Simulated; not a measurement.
# Alloy of AlN and BN (9 of 48 Al sites exchanged), 96 atoms, part 2 of 2

PAW. The steps go on from the part before.

### Step 3. r²SCAN single point

File in.yaml:

```yaml
crystal:
  lattice:
    - [9.073797, 0.000000, 0.000000]
    - [0.000000, 10.411456, 0.000000]
    - [0.000000, 0.000000, 9.658750]
  atoms:
    - { symbol: Al, position: [0.161967, 0.083537, 0.238695] }
    - { symbol: Al, position: [0.998950, 0.331989, 0.242015] }
    - { symbol: Al, position: [0.007904, 0.329784, 0.754162] }
    - { symbol: Al, position: [0.494829, 0.084335, 0.252901] }
    - { symbol: Al, position: [0.493091, 0.081778, 0.741022] }
    - { symbol: Al, position: [0.329066, 0.334216, 0.253914] }
    - { symbol: Al, position: [0.323655, 0.332333, 0.740072] }
    - { symbol: Al, position: [0.004869, 0.835923, 0.241180] }
    - { symbol: Al, position: [0.849487, 0.078475, 0.751817] }
    - { symbol: Al, position: [0.671256, 0.328896, 0.248513] }
    - { symbol: Al, position: [0.669482, 0.328409, 0.749535] }
    - { symbol: Al, position: [0.500439, 0.585649, 0.252879] }
    - { symbol: Al, position: [0.495383, 0.583673, 0.742542] }
    - { symbol: Al, position: [0.321892, 0.830976, 0.240827] }
    - { symbol: Al, position: [0.317269, 0.834495, 0.753436] }
    - { symbol: Al, position: [0.838640, 0.587507, 0.253779] }
    - { symbol: Al, position: [0.843988, 0.589484, 0.741900] }
    - { symbol: Al, position: [0.669012, 0.836572, 0.253966] }
    - { symbol: Al, position: [0.673191, 0.831238, 0.743012] }
    - { symbol: Al, position: [0.006483, 0.165048, 0.495100] }
    - { symbol: Al, position: [0.323384, 0.161890, 0.989311] }
    - { symbol: Al, position: [0.164789, 0.418057, 0.496911] }
    - { symbol: Al, position: [0.166272, 0.416591, 0.997818] }
    - { symbol: Al, position: [0.007287, 0.672392, 0.501373] }
    - { symbol: Al, position: [0.009358, 0.670781, 0.990587] }
    - { symbol: Al, position: [0.666718, 0.162769, 0.492254] }
    - { symbol: Al, position: [0.673343, 0.163302, 0.002819] }
    - { symbol: Al, position: [0.501197, 0.414097, 0.499473] }
    - { symbol: Al, position: [0.496730, 0.416888, 0.997525] }
    - { symbol: Al, position: [0.330941, 0.665813, 0.496826] }
    - { symbol: Al, position: [0.323485, 0.668095, 0.996959] }
    - { symbol: Al, position: [0.167702, 0.925598, 0.505348] }
    - { symbol: Al, position: [0.831868, 0.421008, 0.500730] }
    - { symbol: Al, position: [0.837592, 0.414096, 0.997618] }
    - { symbol: Al, position: [0.670064, 0.668630, 0.997748] }
    - { symbol: Al, position: [0.495269, 0.913220, 0.499149] }
    - { symbol: Al, position: [0.495810, 0.917666, 0.997298] }
    - { symbol: Al, position: [0.839858, 0.911877, 0.497886] }
    - { symbol: Al, position: [0.844792, 0.923172, 0.997350] }
    - { symbol: B, position: [0.154446, 0.077213, 0.751542] }
    - { symbol: B, position: [0.166516, 0.582897, 0.249293] }
    - { symbol: B, position: [0.166831, 0.590210, 0.751238] }
    - { symbol: B, position: [0.012567, 0.841522, 0.756433] }
    - { symbol: B, position: [0.834717, 0.079881, 0.245986] }
    - { symbol: B, position: [0.993771, 0.160391, 0.001246] }
    - { symbol: B, position: [0.324478, 0.162520, 0.502723] }
    - { symbol: B, position: [0.160753, 0.921990, 0.990201] }
    - { symbol: B, position: [0.668204, 0.667662, 0.505582] }
    - { symbol: N, position: [0.982742, 0.157422, 0.175396] }
    - { symbol: N, position: [0.021638, 0.158245, 0.690811] }
    - { symbol: N, position: [0.329672, 0.169481, 0.181933] }
    - { symbol: N, position: [0.309081, 0.154603, 0.679154] }
    - { symbol: N, position: [0.166192, 0.434988, 0.194212] }
    - { symbol: N, position: [0.160899, 0.441823, 0.692242] }
    - { symbol: N, position: [0.019775, 0.659713, 0.190373] }
    - { symbol: N, position: [0.024338, 0.682577, 0.700560] }
    - { symbol: N, position: [0.683822, 0.152398, 0.199705] }
    - { symbol: N, position: [0.675251, 0.156555, 0.686963] }
    - { symbol: N, position: [0.500180, 0.414703, 0.193946] }
    - { symbol: N, position: [0.499512, 0.411145, 0.691395] }
    - { symbol: N, position: [0.313985, 0.654531, 0.194224] }
    - { symbol: N, position: [0.311579, 0.660390, 0.693836] }
    - { symbol: N, position: [0.162564, 0.920251, 0.158410] }
    - { symbol: N, position: [0.148083, 0.928959, 0.700974] }
    - { symbol: N, position: [0.833129, 0.420290, 0.190449] }
    - { symbol: N, position: [0.839297, 0.414647, 0.694289] }
    - { symbol: N, position: [0.670003, 0.669817, 0.189223] }
    - { symbol: N, position: [0.667751, 0.664102, 0.671017] }
    - { symbol: N, position: [0.496543, 0.914138, 0.193022] }
    - { symbol: N, position: [0.494600, 0.909022, 0.692322] }
    - { symbol: N, position: [0.834548, 0.932517, 0.193977] }
    - { symbol: N, position: [0.860011, 0.904055, 0.696879] }
    - { symbol: N, position: [0.184815, 0.092797, 0.435891] }
    - { symbol: N, position: [0.149399, 0.073555, 0.929659] }
    - { symbol: N, position: [0.997402, 0.333804, 0.437041] }
    - { symbol: N, position: [0.004118, 0.309400, 0.951298] }
    - { symbol: N, position: [0.478709, 0.090975, 0.450620] }
    - { symbol: N, position: [0.500871, 0.085602, 0.936029] }
    - { symbol: N, position: [0.330692, 0.314408, 0.452268] }
    - { symbol: N, position: [0.330222, 0.331462, 0.933776] }
    - { symbol: N, position: [0.167033, 0.581711, 0.416353] }
    - { symbol: N, position: [0.166158, 0.580551, 0.915734] }
    - { symbol: N, position: [0.009048, 0.837844, 0.432566] }
    - { symbol: N, position: [0.019542, 0.844382, 0.926965] }
    - { symbol: N, position: [0.837343, 0.079777, 0.417487] }
    - { symbol: N, position: [0.853311, 0.094060, 0.943565] }
    - { symbol: N, position: [0.668578, 0.332608, 0.440622] }
    - { symbol: N, position: [0.666796, 0.332306, 0.943206] }
    - { symbol: N, position: [0.517169, 0.592627, 0.449892] }
    - { symbol: N, position: [0.498218, 0.589505, 0.937992] }
    - { symbol: N, position: [0.326552, 0.834189, 0.436919] }
    - { symbol: N, position: [0.310979, 0.845455, 0.947125] }
    - { symbol: N, position: [0.819854, 0.597700, 0.452095] }
    - { symbol: N, position: [0.838599, 0.585414, 0.936052] }
    - { symbol: N, position: [0.667642, 0.818042, 0.451165] }
    - { symbol: N, position: [0.671849, 0.838213, 0.937706] }
  symmetry: { detect: false }
kpoints:
  mp_grid: { grid: [1, 1, 1], shift: [0.25, 0.25, 0.25] }
hamiltonian:
  xc: r2scan
scf:
  occupations: { method: fermi_dirac, width: 0.01 }
output:
  forces: true
  eigenvalues: true
  populations: true
  eigenstates: { kpoints: [[0.25, 0.25, 0.25]], e_range: [-6.0, 6.0], localisation: true }
```

Launch:

```
dft run in.yaml --threads 4 --pin off --max-ram 38950MiB --runs-dir r --events-out ev --progress --plain --backend cuda --devices 0, --max-vram 37GiB
```

Output:

```text
Pseudopotentials: kind: paw
Functional definition: r2SCAN
  parameter k0 = 0.174
  parameter k1 = 0.065
  parameter a1 = 4.9479
  exchange = r2scan_x(k0 = k0, k1 = k1, a1 = a1)
  correlation = r2scan_c
Crystal: 96 atoms, lattice volume = 912.476 Å³
Basis set: ecut = 500 eV, 23103 PW (Γ), exchange–correlation on 288×320×288 points (64 copies of the dense FFT grid, shifted against one another)
Bands: 288, of which v1, the nominal top of the filled ones, is band 192 counted from 1 (191 counted from 0)
Symmetry: 1 space group operations
k-points: 1
Non-local potential: Al, projectors of the file, l = 0: 2, l = 1: 2, l = 2: 1
Non-local potential: B, projectors of the file, l = 0: 2, l = 1: 2, l = 2: 1
Non-local potential: N, projectors of the file, l = 0: 2, l = 1: 2, l = 2: 1
PAW form: soft (Blöchl's): semilocal exchange-correlation on the pseudo side does not see the compensation charge
PAW frozen core: Al, regenerated for the run's functional (the file was generated under x = pbe(κ = 0.804, μ = 0.2195149727645171), c = pbe(β = 0.06672455060314922))
PAW frozen core: B, regenerated for the run's functional (the file was generated under x = pbe(κ = 0.804, μ = 0.2195149727645171), c = pbe(β = 0.06672455060314922))
PAW frozen core: N, regenerated for the run's functional (the file was generated under x = pbe(κ = 0.804, μ = 0.2195149727645171), c = pbe(β = 0.06672455060314922))
PAW one-centre angular grid: Al, 302 points (default); XC on 160 Gauss nodes
PAW one-centre angular grid: B, 302 points (default); XC on 160 Gauss nodes
PAW one-centre angular grid: N, 302 points (default); XC on 160 Gauss nodes
Initial density: superposition of atomic densities (neutral atoms: chi_scale 0, normalization atom), corrected by the library's trained network
Initial wavefunctions: pseudopotential atomic-orbital guess
Functional: x = r2scan, c = r2scan; τ floored in thin density (d = 2e-4 eV/Å³)
SCF iter   1: F=—  HF=-41088.909789 eV  |F-HF|=—  |Δ(HF+E_count)|=         —  Δρ=7.71e-3  dr2=5.90e-1  dr2_τ=8.36e0  ethr=1.77e-3  ⟨swp⟩=6.0  Hψ=1326  notcnv=0  defer=45
preconditioner: auto → Resta (q_TF=auto, 2.362 Å⁻¹)  ε∞=3.7  [insulator: Δε(μ)=5.552 eV  Ē_g=14.681 eV  σ=0.010 eV  W_gap=1.00  n_scr=198 (ndim 8)  ℏωp=24.1 eV  f_vac=0.000  D(μ)=0.00/eV (n_scr^D=0)  ε∞_Penn≈3.7]
SCF iter   2: F=—  HF=-41092.430904 eV  |F-HF|=—  |Δ(HF+E_count)|=    3.52e0  Δρ=5.48e-3  dr2=2.18e-1  dr2_τ=5.74e-3  ethr=1.54e-4  ⟨swp⟩=3.0  Hψ=536  notcnv=0  defer=90
SCF iter   3: F=—  HF=-41092.403183 eV  |F-HF|=—  |Δ(HF+E_count)|=   2.77e-2  Δρ=1.51e-3  dr2=1.80e-2  dr2_τ=3.09e-3  ethr=5.67e-5  ⟨swp⟩=3.0  Hψ=378  notcnv=0  defer=90
SCF iter   4: F=—  HF=-41092.399964 eV  |F-HF|=—  |Δ(HF+E_count)|=   3.22e-3  Δρ=4.81e-4  dr2=1.87e-3  dr2_τ=5.66e-4  ethr=4.70e-6  ⟨swp⟩=2.0  Hψ=395  notcnv=0  defer=90
SCF iter   5: F=—  HF=-41092.400679 eV  |F-HF|=—  |Δ(HF+E_count)|=   7.14e-4  Δρ=1.56e-4  dr2=2.22e-4  dr2_τ=6.03e-6  ethr=4.87e-7  ⟨swp⟩=2.0  Hψ=369  notcnv=0  defer=90
SCF iter   6: F=—  HF=-41092.400680 eV  |F-HF|=—  |Δ(HF+E_count)|=   1.31e-6  Δρ=4.01e-5  dr2=1.18e-5  dr2_τ=1.53e-6  ethr=5.78e-8  ⟨swp⟩=2.0  Hψ=381  notcnv=0  defer=90
SCF iter   7: F=—  HF=-41092.401073 eV  |F-HF|=—  |Δ(HF+E_count)|=   3.93e-4  Δρ=8.84e-6  dr2=6.11e-7  dr2_τ=8.41e-8  ethr=3.07e-9  ⟨swp⟩=2.0  Hψ=433  notcnv=0  defer=90
SCF iter   8: F=-41092.401073 eV  HF=-41092.401073 eV  |F-HF|=1.22e-8  |Δ(HF+E_count)|=   9.50e-8  Δρ=2.72e-6  dr2=5.78e-8  dr2_τ=8.96e-9  ethr=2.60e-11  ⟨swp⟩=16.0  Hψ=1846  notcnv=0
SCF 1 converged in 8 iterations: F = -41092.401073 eV  dr2 = 5.78e-8
NSCF: frozen V_eff on 1 k-points
SCF converged after 8 iterations
Free energy (F): -41092.401073 eV
Harris-Foulkes:  -41092.401073 eV  (|F-HF|=1.22e-8)
Internal energy: -41092.401073 eV  (E = F + TS)
E sigma→0 (E₀):  -41092.401073 eV
Fermi energy:    10.210817 eV
--- Per-component energies (eV) ---
  E_band       = 632.478754
  E_kinetic    = 7899.385913
  E_local      = -10890.790949  (includes V_loc(G=0)·N_el)
  E_nonlocal   = 2620.475998
  E_hartree    = 3800.548181
  E_xc         = -4678.582442
  E_vxc        = -5786.381157  (∫ρ·V_xc dr)
  E_paw        = -25379.844006  (= ΣΔE_a)
  E_vpaw       = -1123.595831  (= ΣTr[D̂ρ^β])
  E_aug_tail   = 0.000867  (compensation charges beyond the density's cutoff)
  E_vtau       = 312.304273  (kinetic-family band-sum trace: ∫τ·v_τ [+ j·A + Jᵃ·Aᵃ] dr)
  E_ewald      = -14459.665341
  E_core_change = -3.929292  (= ΣΔE_core)
  E_smearing   = -0.000000  (= −TS)
  E_closure    = 0.000000  (closes the sum)
  Σ components = -41092.401073   (vs F -41092.401073, Δ=0.00e0)
--- Forces (eV/Å), atoms counted from 1 ---
  atom   1  Al     0.04735116     0.00967543    -0.06299466
  atom   2  Al    -0.08493210     0.08063373     0.04001639
  atom   3  Al    -0.03239533     0.01283268     0.00318722
  atom   4  Al    -0.01929194    -0.04137012    -0.00534397
  atom   5  Al     0.01277104    -0.06842815     0.03767640
  atom   6  Al     0.04926293    -0.02448666    -0.03172218
  atom   7  Al     0.05319984     0.05096776     0.06216898
  atom   8  Al     0.04233338     0.03228787     0.03241091
  atom   9  Al     0.05184192     0.00613129     0.03616440
  atom  10  Al     0.02966121     0.04264015     0.04973354
  atom  11  Al    -0.00547257     0.02778808     0.02249523
  atom  12  Al     0.03477011    -0.03874039     0.00856399
  atom  13  Al    -0.01096638    -0.05590564     0.02810309
  atom  14  Al     0.03528554     0.00192881     0.01261411
  atom  15  Al    -0.01450380     0.02865161     0.05040373
  atom  16  Al    -0.04698362    -0.03681959    -0.02001584
  atom  17  Al    -0.02098670    -0.04766823     0.05027763
  atom  18  Al    -0.04477891    -0.04550149    -0.01381891
  atom  19  Al    -0.01228393    -0.03058413     0.02899332
  atom  20  Al     0.06127174     0.05777093    -0.02049623
  atom  21  Al     0.04750671     0.04501274     0.03462147
  atom  22  Al    -0.03849669    -0.00461082    -0.01327913
  atom  23  Al     0.04194317    -0.03387517    -0.02589260
  atom  24  Al    -0.01733098     0.07250786    -0.03694480
  atom  25  Al     0.02240445    -0.05933540    -0.05332051
  atom  26  Al    -0.02285412     0.07491607     0.03056172
  atom  27  Al     0.02342407     0.04869542    -0.00437178
  atom  28  Al     0.08313297    -0.04997472     0.07973695
  atom  29  Al     0.02314960    -0.02314647    -0.00103293
  atom  30  Al    -0.00046553     0.05164912    -0.01557661
  atom  31  Al    -0.01741065    -0.02620119    -0.02662822
  atom  32  Al     0.00929849    -0.03227126    -0.05759642
  atom  33  Al    -0.03069996    -0.04180764     0.02515734
  atom  34  Al    -0.06441638    -0.02214081     0.05349194
  atom  35  Al    -0.00542496     0.01082186     0.01384669
  atom  36  Al    -0.07379819    -0.04008605     0.06410916
  atom  37  Al    -0.00797817     0.06300476     0.02390011
  atom  38  Al     0.06651188    -0.06459879    -0.03208636
  atom  39  Al     0.00827336     0.07282059    -0.00179289
  atom  40  B     -0.10450756    -0.02586568    -0.02523991
  atom  41  B      0.02350752    -0.00596066     0.02542634
  atom  42  B      0.05145029     0.02249771     0.05657021
  atom  43  B      0.01794068     0.08198248     0.03369015
  atom  44  B     -0.04882582    -0.03587578    -0.00136064
  atom  45  B     -0.14070583     0.00061457    -0.02258643
  atom  46  B     -0.05213037    -0.02046176    -0.02062290
  atom  47  B     -0.00555299    -0.02091530     0.00728551
  atom  48  B      0.01553872    -0.00217371     0.06751431
  atom  49  N      0.24694775     0.11978258     0.15446369
  atom  50  N     -0.21754306     0.09794377    -0.06412348
  atom  51  N     -0.02884340    -0.01631545     0.01430563
  atom  52  N      0.25774257     0.13665884     0.12663230
  atom  53  N      0.00494311    -0.27692032    -0.10207713
  atom  54  N      0.01044144    -0.32641260    -0.11301711
  atom  55  N     -0.23362518     0.15618963    -0.08250109
  atom  56  N     -0.20832144    -0.15334396    -0.19649371
  atom  57  N     -0.21089471     0.15988180    -0.10918593
  atom  58  N     -0.01363749     0.03806377    -0.02366044
  atom  59  N     -0.01781375     0.00328968     0.00067559
  atom  60  N     -0.01104364     0.01739490    -0.05735180
  atom  61  N      0.19763527     0.16415842    -0.10421399
  atom  62  N      0.19915059     0.11466338    -0.09336579
  atom  63  N     -0.01916768    -0.00862196     0.31772842
  atom  64  N      0.20806775    -0.12441687    -0.18406257
  atom  65  N      0.02603674    -0.04242076    -0.00842831
  atom  66  N     -0.00246171    -0.00555150    -0.03751256
  atom  67  N      0.00623158     0.01995826    -0.01921271
  atom  68  N      0.00897129     0.04611339     0.21070546
  atom  69  N      0.00254653     0.01751880    -0.00988724
  atom  70  N      0.00874126     0.05199343    -0.04835692
  atom  71  N      0.01631054    -0.24527528    -0.09219310
  atom  72  N     -0.24347815     0.14602333    -0.09610700
  atom  73  N     -0.23646550    -0.13498640    -0.04070696
  atom  74  N      0.22988105     0.09549332     0.06811811
  atom  75  N      0.03513333    -0.00457229     0.01547546
  atom  76  N      0.01204292     0.28956846    -0.11167162
  atom  77  N      0.25946298    -0.14445609    -0.12708827
  atom  78  N     -0.02820428    -0.04998246     0.00295660
  atom  79  N     -0.00827761     0.29692612    -0.11480261
  atom  80  N     -0.03466482     0.00502350     0.01275702
  atom  81  N      0.01134024    -0.00486847     0.27559960
  atom  82  N     -0.01215298     0.04137487     0.26642933
  atom  83  N     -0.04020295     0.00521552     0.03469808
  atom  84  N     -0.19600068    -0.11961392     0.15854426
  atom  85  N      0.00156131    -0.00478740     0.28093227
  atom  86  N     -0.16159291    -0.14601891    -0.09223883
  atom  87  N     -0.01192365    -0.00742768    -0.01245300
  atom  88  N      0.02189893    -0.01063926    -0.02093456
  atom  89  N     -0.25400729    -0.13747340    -0.12366052
  atom  90  N      0.00648002    -0.01195682    -0.00334662
  atom  91  N      0.02456892    -0.00375794     0.04230985
  atom  92  N      0.23081800    -0.14592998    -0.13405236
  atom  93  N      0.22810756    -0.15597083    -0.10734737
  atom  94  N      0.00440882     0.02243724    -0.00978776
  atom  95  N      0.00830111     0.28047222    -0.11681578
  atom  96  N     -0.00602809    -0.04128564    -0.01208504
  max |Σ_I F_I| component: 4.14e-4 eV/Å
--- Band table (eV) ---
  k-point 0: bands = [... 180 lower levels ..., "6.9188", "6.9435", "6.9757", "7.0045", "7.0235", "7.0905", "7.1425", "7.2223", "7.2725", "7.3047", "7.4119", "7.4625", "12.9591", "13.0722", "13.2792", "13.3950", "13.4559", "13.4699", "13.5959", "13.6327", "13.7093", "13.7839", "13.8509", "13.9058", ... 84 higher levels ...]
--- Löwdin populations: 96 sites ---
  site symbol       q [e]
     0     Al      1.8438
     1     Al      1.8380
     2     Al      1.8513
     3     Al      1.8478
     4     Al      1.8422
     5     Al      1.8516
     6     Al      1.8447
     7     Al      1.8552
     8     Al      1.8312
     9     Al      1.8307
    10     Al      1.8310
    11     Al      1.8425
    12     Al      1.8267
    13     Al      1.8364
    14     Al      1.8185
    15     Al      1.8379
    16     Al      1.8297
    17     Al      1.8422
    18     Al      1.8413
    19     Al      1.8438
    20     Al      1.8208
    21     Al      1.8641
    22     Al      1.8519
    23     Al      1.8516
    24     Al      1.8382
    25     Al      1.8521
    26     Al      1.8230
    27     Al      1.8447
    28     Al      1.8242
    29     Al      1.8548
    30     Al      1.8470
    31     Al      1.8262
    32     Al      1.8335
    33     Al      1.8312
    34     Al      1.8481
    35     Al      1.8519
    36     Al      1.8404
    37     Al      1.8604
    38     Al      1.8227
    39      B      2.6406
    40      B      2.6314
    41      B      2.6403
    42      B      2.6367
    43      B      2.6269
    44      B      2.6314
    45      B      2.6301
    46      B      2.6317
    47      B      2.6226
    48      N      5.7219
    49      N      5.8843
    50      N      6.0970
    51      N      5.7325
    52      N      5.8871
    53      N      5.8878
    54      N      5.8871
    55      N      5.7255
    56      N      5.8853
    57      N      6.0795
    58      N      6.0888
    59      N      6.1064
    60      N      5.8876
    61      N      5.8864
    62      N      5.9071
    63      N      5.7013
    64      N      6.1136
    65      N      6.0964
    66      N      6.1005
    67      N      5.9029
    68      N      6.0917
    69      N      6.0961
    70      N      5.8872
    71      N      5.8831
    72      N      5.8851
    73      N      5.5675
    74      N      6.0990
    75      N      5.8827
    76      N      5.8915
    77      N      6.0967
    78      N      5.8865
    79      N      6.1075
    80      N      5.8903
    81      N      5.9060
    82      N      6.1083
    83      N      5.7093
    84      N      5.8863
    85      N      5.8984
    86      N      6.1197
    87      N      6.1053
    88      N      5.8894
    89      N      6.0867
    90      N      6.0981
    91      N      5.8953
    92      N      5.8805
    93      N      6.0923
    94      N      5.8904
    95      N      6.0851
  spilling = 0.007917 (of n_electrons = 384.000000)
```

Run time: 5.3 s. Hardware: 1 × NVIDIA H100 80GB HBM3 with 4 threads of AMD EPYC 7R13, shared host; peak host memory 2.6 GiB.

Spacing of the frontier levels at the single k point (¼, ¼, ¼): 5.50 eV (7.462 to 12.959 eV). This point lies off Γ, so the spacing can exceed the gap by much.

Frontier states and how far they spread:

| level (eV) | spin | filling | atoms sharing it | main element | its share | largest atom |
| --- | --- | --- | --- | --- | --- | --- |
| -0.32 | both | 2.00 | 51.3 | N | 0.84 | – |
| -0.24 | both | 2.00 | 31.6 | N | 0.84 | N74 (0.12) |
| -0.19 | both | 2.00 | 51.5 | N | 0.85 | – |
| -0.16 | both | 2.00 | 39.6 | N | 0.84 | – |
| -0.05 | both | 2.00 | 46.1 | N | 0.85 | – |
| 0.00 | both | 2.00 | 42.3 | N | 0.85 | – |
| 5.50 | both | 0.00 | 47.3 | Al | 0.46 | – |
| 5.61 | both | 0.00 | 53.5 | Al | 0.46 | – |

The largest force by r²SCAN is 0.35 eV/Å, on N54: the geometry is not this level's minimum.

### Step 4. Outcome

This closing draws on all 2 parts. Changes of volume or cell count from the first structure of part 1.

| level | time | top filled to lowest empty (eV) |
| --- | --- | --- |
| PBEsol, relaxation | 21 s (GPU) | 4.79 |
| r²SCAN | 5.3 s (GPU) | 5.50 |

```
     quantity                                                                       value
   relaxation                                           9 recorded steps, 16.76 eV gained
largest shift                                                                0.30 Å (N63)
 relaxed cell  a = 9.074 Å, b = 10.411 Å, c = 9.659 Å, α = 90.00°, β = 90.00°, γ = 90.00°
   mean bonds                                                     Al–N 1.884, B–N 1.651 Å
```

**What this shows.** The relaxation lowers the energy by 16.76 eV; the largest shift is 0.30 Å (N63), while the volume changes by +0.5 %. The mean lengths of the listed bonds run from B–N 1.65 Å to Al–N 1.88 Å. With one k point the spacing samples only the states that fold onto it, so it can exceed the gap over the zone.
